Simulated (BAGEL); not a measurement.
# C2H3FOSi (SMILES F[SiH]1C=CO1) at HF/6-31G(d) (density fitting with qzvpp-jkfit, spherical functions)

Aim: the vertical ionisation energy of C2H3FOSi at HF/6-31G* (density fitting with qzvpp-jkfit, spherical functions), from 2 runs. 

Program for the calculation: BAGEL 1.2.2.

### Step 1. Starting point

C2H3FOSi has 8 atoms, charge 0, and is taken as a singlet. As SMILES, `F[SiH]1C=CO1`. The coordinates come from a PBE0-D4/def2-TZVP relaxation.

Bond lengths: F1–Si2 1.584 Å, Si2–C3 1.818 Å, C3–C4 1.344 Å, Si2–O5 1.700 Å, C4–O5 1.385 Å, Si2–H6 1.475 Å, C3–H7 1.076 Å, C4–H8 1.087 Å. Some angles: F1–Si2–C3 121.1°, F1–Si2–O5 112.5°, C3–Si2–O5 79.6°, Si2–C3–C4 82.7°, C3–C4–O5 111.3°, Si2–O5–C4 86.1°, F1–Si2–H6 106.6°, C3–Si2–H6 121.6°, O5–Si2–H6 112.6°, Si2–C3–H7 148.1°.

### Step 2. A single-point energy at HF/6-31G(d) (density fitting with qzvpp-jkfit, spherical functions)

Contents of job.json:

```json
{ "bagel": [

{
  "title": "molecule",
  "basis": "6-31gs.json",
  "df_basis": "qzvpp-jkfit",
  "angstrom": true,
  "geometry": [
    { "atom": "F", "xyz": [      -1.631300,       1.279000,       1.085500 ] },
    { "atom": "Si", "xyz": [      -0.441700,       0.896500,       0.111400 ] },
    { "atom": "C", "xyz": [       0.771800,      -0.378900,       0.565700 ] },
    { "atom": "C", "xyz": [       0.210300,      -1.035800,      -0.463100 ] },
    { "atom": "O", "xyz": [      -0.866200,      -0.335000,      -0.980200 ] },
    { "atom": "H", "xyz": [      -0.036800,       2.141800,      -0.566900 ] },
    { "atom": "H", "xyz": [       1.632000,      -0.653600,       1.150700 ] },
    { "atom": "H", "xyz": [       0.453900,      -1.971300,      -0.959100 ] }
  ]
},

{ "title": "hf" },

{ "title": "print", "file": "orbitals.molden", "orbitals": true }

]}
```

The basis set 6-31G* is read from a file made from the Basis Set Exchange's data (not shown).

The run is started by

```bash
$ BAGEL_NUM_THREADS=1 BAGEL job.json > job.out
```

Standard output:

```text
* using 1 threads per process

  ===============================================================
  ===============================================================

  *** Geometry ***

  { "atom" : "F", "xyz" : [     -3.082710,      2.416960,      2.051298 ] },
  { "atom" : "Si", "xyz" : [     -0.834692,      1.694139,      0.210515 ] },
  { "atom" : "C", "xyz" : [      1.458491,     -0.716017,      1.069018 ] },
  { "atom" : "C", "xyz" : [      0.397409,     -1.957378,     -0.875132 ] },
  { "atom" : "O", "xyz" : [     -1.636881,     -0.633058,     -1.852310 ] },
  { "atom" : "H", "xyz" : [     -0.069542,      4.047415,     -1.071286 ] },
  { "atom" : "H", "xyz" : [      3.084033,     -1.235125,      2.174508 ] },
  { "atom" : "H", "xyz" : [      0.857747,     -3.725217,     -1.812436 ] },

  Number of auxiliary basis functions:      486

  Since a DF basis is specified, we compute 2- and 3-index integrals:
    o Being stored without compression. Storage requirement is 0.025 GB

  Number of basis functions:       80
  Number of electrons      :       46

    * METHOD: MOLECULE                             0.22

  *** RHF ***

  === Nuclear Repulsion ===
   228.8301131195

      * DIIS with orbital gradients will be used.

  === RHF iteration (6-31gs.json) ===
      0       -540.49935110          0.02163484           0.07
      1       -540.66260541          0.01351279           0.06
      2       -540.74283528          0.00185492           0.06
      3       -540.74464295          0.00069233           0.06
      4       -540.74491122          0.00014578           0.07
      5       -540.74492417          0.00004748           0.06
      6       -540.74492629          0.00002253           0.06
      7       -540.74492687          0.00000541           0.06
      8       -540.74492689          0.00000300           0.06
      9       -540.74492690          0.00000098           0.06
     10       -540.74492690          0.00000052           0.06
     11       -540.74492690          0.00000019           0.06
     12       -540.74492690          0.00000008           0.06
     13       -540.74492690          0.00000003           0.06
     14       -540.74492690          0.00000001           0.06
     15       -540.74492690          0.00000001           0.06
    * SCF iteration converged.

    * Permanent dipole moment:
           (   -0.902800,     0.165939,    -0.008076) a.u.

    * METHOD: HF                                   1.18

    * METHOD: PRINT                                0.01

  ===============================================================
```

Run time: 1.6 s. Hardware: 1 thread of Arm Neoverse V2, shared host; peak memory 0.11 GiB.

### Step 3. The doublet cation, same level

Contents of hf.json:

```json
{ "bagel" : [

{
  "title" : "molecule",
  "basis" : "6-31gs.json",
  "df_basis" : "qzvpp-jkfit",
  "angstrom" : true,
  "geometry" : [
    { "atom" : "F", "xyz" : [      -1.631300,       1.279000,       1.085500 ] },
    { "atom" : "Si", "xyz" : [      -0.441700,       0.896500,       0.111400 ] },
    { "atom" : "C", "xyz" : [       0.771800,      -0.378900,       0.565700 ] },
    { "atom" : "C", "xyz" : [       0.210300,      -1.035800,      -0.463100 ] },
    { "atom" : "O", "xyz" : [      -0.866200,      -0.335000,      -0.980200 ] },
    { "atom" : "H", "xyz" : [      -0.036800,       2.141800,      -0.566900 ] },
    { "atom" : "H", "xyz" : [       1.632000,      -0.653600,       1.150700 ] },
    { "atom" : "H", "xyz" : [       0.453900,      -1.971300,      -0.959100 ] }
  ]
},

{
  "title" : "uhf",
  "charge" : 1,
  "nopen" : 1
},

{
  "title" : "print",
  "file" : "orbitals.molden",
  "orbitals" : true
}

]}
```

The basis set 6-31G* is read from a file made from the Basis Set Exchange's data (not shown).

The run is started by

```bash
$ BAGEL_NUM_THREADS=1 BAGEL hf.json > hf.out
```

Standard output:

```text
* using 1 threads per process

  ===============================================================
  ===============================================================

  *** Geometry ***

  { "atom" : "F", "xyz" : [     -3.082710,      2.416960,      2.051298 ] },
  { "atom" : "Si", "xyz" : [     -0.834692,      1.694139,      0.210515 ] },
  { "atom" : "C", "xyz" : [      1.458491,     -0.716017,      1.069018 ] },
  { "atom" : "C", "xyz" : [      0.397409,     -1.957378,     -0.875132 ] },
  { "atom" : "O", "xyz" : [     -1.636881,     -0.633058,     -1.852310 ] },
  { "atom" : "H", "xyz" : [     -0.069542,      4.047415,     -1.071286 ] },
  { "atom" : "H", "xyz" : [      3.084033,     -1.235125,      2.174508 ] },
  { "atom" : "H", "xyz" : [      0.857747,     -3.725217,     -1.812436 ] },

  Number of auxiliary basis functions:      486

  Since a DF basis is specified, we compute 2- and 3-index integrals:
    o Being stored without compression. Storage requirement is 0.025 GB

  Number of basis functions:       80
  Number of electrons      :       46

    * METHOD: MOLECULE                             0.21

  *** Open-shell HF ***

  === Nuclear Repulsion ===
   228.8301131195

      * DIIS with orbital gradients will be used.

  === UHF iteration (6-31gs.json) ===
      0       -540.17063806          0.04440115           0.13
      1       -540.31605115          0.03223479           0.13
      2       -540.36837137          0.02343343           0.13
      3       -540.42808108          0.00170227           0.13
      4       -540.42906960          0.00090280           0.13
      5       -540.42962143          0.00051348           0.12
      6       -540.43007373          0.00041280           0.12
      7       -540.43052182          0.00028949           0.12
      8       -540.43070540          0.00018309           0.12
      9       -540.43076897          0.00013089           0.12
     10       -540.43080597          0.00006900           0.12
     11       -540.43081931          0.00005096           0.12
     12       -540.43083126          0.00002625           0.12
     13       -540.43083485          0.00001710           0.12
     14       -540.43083633          0.00001034           0.12
     15       -540.43083661          0.00000610           0.12
     16       -540.43083668          0.00000326           0.12
     17       -540.43083670          0.00000159           0.12
     18       -540.43083670          0.00000114           0.12
     19       -540.43083670          0.00000082           0.12
     20       -540.43083670          0.00000047           0.12
     21       -540.43083670          0.00000028           0.13
     22       -540.43083670          0.00000023           0.12
     23       -540.43083670          0.00000017           0.13
     24       -540.43083670          0.00000011           0.13
     25       -540.43083670          0.00000007           0.12
     26       -540.43083670          0.00000004           0.13
     27       -540.43083670          0.00000002           0.12
     28       -540.43083670          0.00000001           0.12
     29       -540.43083670          0.00000001           0.12
    * SCF iteration converged.

    * S^2 (UHF) is 0.7988

    * Permanent dipole moment:
           (   -1.925232,     1.193051,     0.267468) a.u.

    * METHOD: UHF                                  3.86

    * METHOD: PRINT                                0.01

  ===============================================================
```

Wall time 4.5 s (1 thread of Arm Neoverse V2, shared host); peak memory 0.11 GiB.

### Step 4. What came out

Level: HF/6-31G* (density fitting with qzvpp-jkfit, spherical functions).

| quantity | value |
| --- | --- |
| singlet C2H3FOSi: total energy | -540.74493 Eh |
| singlet C2H3FOSi: dipole moment | 2.33 D |
| singlet C2H3FOSi: HOMO energy | -9.96 eV |
| singlet C2H3FOSi: LUMO energy | 3.81 eV |
| singlet C2H3FOSi: HOMO–LUMO gap | 13.76 eV |
| doublet cation: total energy | -540.43084 Eh |
| doublet cation: ⟨S²⟩ | 0.799 |
| vertical ionisation energy (to the doublet cation) | 8.547 eV |

In words: The vertical ionisation energy comes to 8.55 eV (825 kJ/mol). The negative HOMO energy of the first species, 9.96 eV, lies 1.41 eV above that difference.
